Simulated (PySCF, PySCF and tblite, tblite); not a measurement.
# C₃H₉BFNO: a path driven as rotation about a bond, and NMR exchange

How fast is rotation about a bond in C₃H₉BFNO (`COB(F)N(C)C`), and when do the exchanging lines merge?

Computed with tblite 0.8.0 (tight binding) and PySCF 2.14.0 (DFT, with response routines of our own); each step states its level. Atoms count from 0 throughout.

### Step 1. The starting structure

16 atoms, charge 0, multiplicity 1; geometry from: force field or distance geometry start.

Bonds of the start (Å): B2–F3 1.44, B2–N4 1.55, C0–H7 1.11, C0–H8 1.12, C0–H9 1.10, C0–O1 1.42, C5–H10 1.11, C5–H11 1.11, C5–H12 1.10, C6–H13 1.11, C6–H14 1.12, C6–H15 1.12, N4–C5 1.48, N4–C6 1.47, O1–B2 1.48.

### Step 2. GFN2-xTB relaxation, start minimum

What the job is given:

```
{"job": {"xc": "GFN2-xTB", "basis": "xTB", "kind": "relax"}, "charge": 0, "multiplicity": 1}
C      2.407300     0.734100     0.059200
O      1.157600     0.826000    -0.618800
B      0.462000    -0.467000    -0.451100
F      0.772700    -1.546500    -1.357600
N     -0.670400    -0.645400     0.598600
C     -1.922700    -1.019800    -0.091400
C     -0.880400     0.586700     1.370300
H      3.068700    -0.021000    -0.404100
H      2.279900     0.527200     1.149000
H      2.907700     1.715300    -0.024800
H     -2.250500    -0.232200    -0.804900
H     -2.728200    -1.187500     0.659500
H     -1.793600    -1.977200    -0.626500
H     -1.686200     0.425400     2.116900
H     -1.162900     1.451000     0.723800
H      0.031300     0.839800     1.961500
```

On the command line:

```
OMP_NUM_THREADS=1 python ens_run.py task.json out
```

One launch serves the whole session.

The log of the run:

```text
step      E/eV     max force
  0    -653.71508    3.326
  1    -654.14388    2.240
  2    -654.44764    1.698
  3    -654.51946    0.719
  4    -654.56280    0.389
  5    -654.62482    0.576
  6    -654.68281    0.740
  7    -654.74341    0.578
  8    -654.78052    0.510
  9    -654.81777    0.569
 10    -654.86299    0.716
 11    -654.90726    0.779
 12    -654.94383    0.536
 13    -654.97066    0.346
 14    -654.98825    0.347
 15    -654.99897    0.264
 16    -655.00699    0.285
 17    -655.01675    0.292
 18    -655.02896    0.295
 19    -655.04225    0.358
 20    -655.05655    0.369
 21    -655.07546    0.343
 22    -655.09990    0.379
 23    -655.12728    0.482
 24    -655.15640    0.498
 25    -655.18854    0.427
 26    -655.22371    0.513
 27    -655.25748    0.475
 28    -655.28322    0.435
 29    -655.29271    0.713
 30    -655.31059    0.426
 31    -655.32542    0.260
 32    -655.34097    0.184
 33    -655.34976    0.211
 34    -655.35973    0.249
 35    -655.36992    0.255
 36    -655.37839    0.190
 37    -655.38471    0.170
 38    -655.38964    0.197
 39    -655.39367    0.184
 40    -655.39728    0.178
 41    -655.40155    0.160
 42    -655.40569    0.127
 43    -655.40733    0.125
 44    -655.40930    0.094
 45    -655.41065    0.079
 46    -655.41148    0.070
 47    -655.41189    0.046
 48    -655.41223    0.045
 49    -655.41264    0.058
 50    -655.41311    0.070
 51    -655.41369    0.078
 52    -655.41449    0.099
 53    -655.41565    0.125
 54    -655.41714    0.128
 55    -655.41857    0.096
 56    -655.41962    0.068
 57    -655.42034    0.046
 58    -655.42083    0.041
 59    -655.42111    0.031
 60    -655.42124    0.026
 61    -655.42134    0.022
 62    -655.42145    0.027
 63    -655.42157    0.026
 64    -655.42167    0.027
 65    -655.42177    0.024
 66    -655.42190    0.026
 67    -655.42213    0.043
 68    -655.42250    0.054
 69    -655.42300    0.062
 70    -655.42350    0.058
 71    -655.42392    0.056
 72    -655.42426    0.042
 73    -655.42450    0.041
 74    -655.42464    0.025
 75    -655.42472    0.017
 76    -655.42476    0.013
 77    -655.42479    0.013
 78    -655.42484    0.013
 79    -655.42488    0.014
 80    -655.42492    0.015
 81    -655.42496    0.017
 82    -655.42502    0.017
 83    -655.42508    0.015
 84    -655.42514    0.014
 85    -655.42518    0.015
 86    -655.42522    0.013
 87    -655.42524    0.010
 88    -655.42525    0.007
 89    -655.42526    0.007
 90    -655.42527    0.008
 91    -655.42529    0.010
 92    -655.42531    0.014
 93    -655.42534    0.017
 94    -655.42538    0.017
 95    -655.42541    0.012
 96    -655.42544    0.009
 97    -655.42545    0.006
 98    -655.42546    0.006
 99    -655.42546    0.005
100    -655.42547    0.002
```

Wall time 0.51 s (1 thread of Intel Xeon at 2.80GHz, shared host).

Gain 1.710 eV; displacement 0.63 Å root mean square.

### Step 3. Relaxed scan, rotation

What the job is given:

```
{"job": {"xc": "GFN2-xTB", "basis": "xTB", "coordinate": [["t", [1, 2, 4, 5], 0.25], ["t", [1, 2, 4, 6], 0.25], ["t", [3, 2, 4, 5], 0.25], ["t", [3, 2, 4, 6], 0.25]], "kind": "drive"}, "charge": 0, "multiplicity": 1}
C      2.777075     0.511187     0.034452
O      1.421483     0.558077     0.421009
B      0.478317    -0.263098    -0.094158
F      0.816996    -1.187459    -1.024895
N     -0.854953    -0.181357     0.315528
C     -1.906485    -1.030563    -0.198764
C     -1.311185     0.771554     1.302233
H      2.961400    -0.271264    -0.703370
H      3.384216     0.322282     0.922950
H      3.051383     1.480411    -0.389050
H     -2.682614    -0.426347    -0.678795
H     -2.365395    -1.601893     0.614126
H     -1.492795    -1.720922    -0.928161
H     -1.747374     0.251661     2.160701
H     -2.071981     1.430110     0.872233
H     -0.465687     1.366564     1.633465
```

The log of the run:

```text
point  coordinate     E/eV
  0    104.300     -655.38631
  1    118.700     -655.27696
  2    133.300     -655.10826
  3    148.200     -654.90424
  4    164.100     -654.75450
  5    179.900     -654.69759
  6    195.800     -654.74866
  7    211.600     -654.90238
  8    226.700     -655.10520
  9    241.300     -655.27882
 10    255.600     -655.38488
 11    270.000     -655.42333
```

Run time: 2.7 s. Hardware: 1 thread of Intel Xeon at 2.80GHz, shared host.

The highest point is number 5, 15.9 kcal/mol above the first.

### Step 4. Nudged elastic band, leg 1

The job, as its differences from that of step 3:

```diff
@@ -1,2 +1,2 @@
-{"job": {"xc": "GFN2-xTB", "basis": "xTB", "coordinate": [["t", [1, 2, 4, 5], 0.25], ["t", [1, 2, 4, 6], 0.25], ["t", [3, 2, 4, 5], 0.25], ["t", [3, 2, 4, 6], 0.25]], "kind": "drive"}, "charge": 0, "multiplicity": 1}
+{"job": {"xc": "GFN2-xTB", "basis": "xTB", "kind": "neb"}, "charge": 0, "multiplicity": 1}
 C      2.777075     0.511187     0.034452
```

The log of the run:

```text
image   E - E0 / eV
  0       0.0000
  1       0.1061
  2       0.4281
  3       0.7248
  4       0.4679
  5       0.1069
  6       0.0004
```

Run time: 2.4 s. Hardware: 1 thread of Intel Xeon at 2.80GHz, shared host; peak memory 0.2 GiB.

The highest point is number 3, 16.7 kcal/mol above the first.

### Step 5. Saddle search, leg 1

What the job is given:

```
{"job": {"xc": "GFN2-xTB", "basis": "xTB", "kind": "saddle"}, "charge": 0, "multiplicity": 1}
C      2.723314    -0.029231    -0.065173
O      1.336616    -0.123134     0.208699
B      0.377041     0.249829    -0.635383
F      0.721803     0.740739    -1.839208
N     -1.041382     0.149828    -0.305886
C     -1.598117    -1.187186    -0.201171
C     -1.526282     1.027711     0.744383
H      2.955420    -0.451608    -1.044317
H      3.245799    -0.582934     0.714531
H      3.036119     1.016505    -0.049001
H     -2.686947    -1.117542    -0.237772
H     -1.309039    -1.693580     0.731016
H     -1.255265    -1.782997    -1.044176
H     -1.240992     0.682694     1.748340
H     -2.615390     1.075007     0.685932
H     -1.122696     2.025901     0.589186
```

The log of the run:

```text
step      E/eV     max force
  0    -654.70066   0.0185
  1    -654.70168   0.1189
  2    -654.70092   0.0354
  3    -654.70171   0.0290
  4    -654.70285   0.0836
  5    -654.70229   0.0112
  6    -654.70310   0.0163
  7    -654.70394   0.0317
  8    -654.70484   0.0337
  9    -654.70579   0.0336
 10    -654.70677   0.0336
 11    -654.70780   0.0199
 12    -654.70910   0.0507
 13    -654.70837   0.0120
 14    -654.70914   0.0185
 15    -654.70992   0.0214
 16    -654.71070   0.0142
 17    -654.71172   0.0319
 18    -654.71271   0.0389
 19    -654.71367   0.0396
 20    -654.71457   0.0389
 21    -654.71570   0.0377
 22    -654.71647   0.1155
 23    -654.71632   0.0156
 24    -654.71696   0.0363
 25    -654.71662   0.0073
 26    -654.71699   0.0082
 27    -654.71732   0.0139
 28    -654.71763   0.0145
 29    -654.71789   0.0149
 30    -654.71818   0.0227
 31    -654.71842   0.0150
 32    -654.71853   0.0410
 33    -654.71852   0.0062
 34    -654.71860   0.0134
 35    -654.71863   0.0110
 36    -654.71864   0.0010
lowest wavenumbers (cm-1): -110.6 85.2 116.3 118.9 198.1 205.4
```

Wall time 6.6 s (1 thread of Intel Xeon at 2.80GHz, shared host); peak memory 0.2 GiB.

Point group Cs; 1 imaginary mode, 111i cm⁻¹, carried by F3, C6, C5, O1. Steps downhill from it reached both ends.

### Step 6. Saddle search, other pyramid

What the job is given:

```
{"job": {"xc": "GFN2-xTB", "basis": "xTB", "kind": "saddle"}, "charge": 0, "multiplicity": 1}
C      2.723536    -0.009765    -0.056232
O      1.334752    -0.078623     0.204039
B      0.371500     0.208246    -0.665300
F      0.702731     0.601310    -1.909222
N     -1.044958     0.113557    -0.323123
C     -1.782574     1.362193    -0.250293
C     -1.805801    -0.933343    -0.981599
H      2.922437     0.312004    -1.079575
H      3.150573    -1.000396     0.108978
H      3.167174     0.697974     0.646130
H     -2.719800     1.185119     0.280742
H     -2.012688     1.775822    -1.242657
H     -1.196154     2.090684     0.305343
H     -2.037685    -0.692450    -2.028992
H     -2.742698    -1.078884    -0.440500
H     -1.236113    -1.859608    -0.953168
```

The log of the run:

```text
step      E/eV     max force
  0    -654.69350   0.3807
  1    -654.70160   0.0107
  2    -654.70161   0.0010
lowest wavenumbers (cm-1): -106.1 86.3 112.3 118.2 194.1 202.3
```

Run time: 1.9 s. Hardware: 1 thread of Intel Xeon at 2.80GHz, shared host; peak memory 0.2 GiB.

Point group Cs; 1 imaginary mode, 106i cm⁻¹, carried by F3, C6, C5, O1. Steps downhill from it reached both ends.

(Continued in part 2 of 2.)
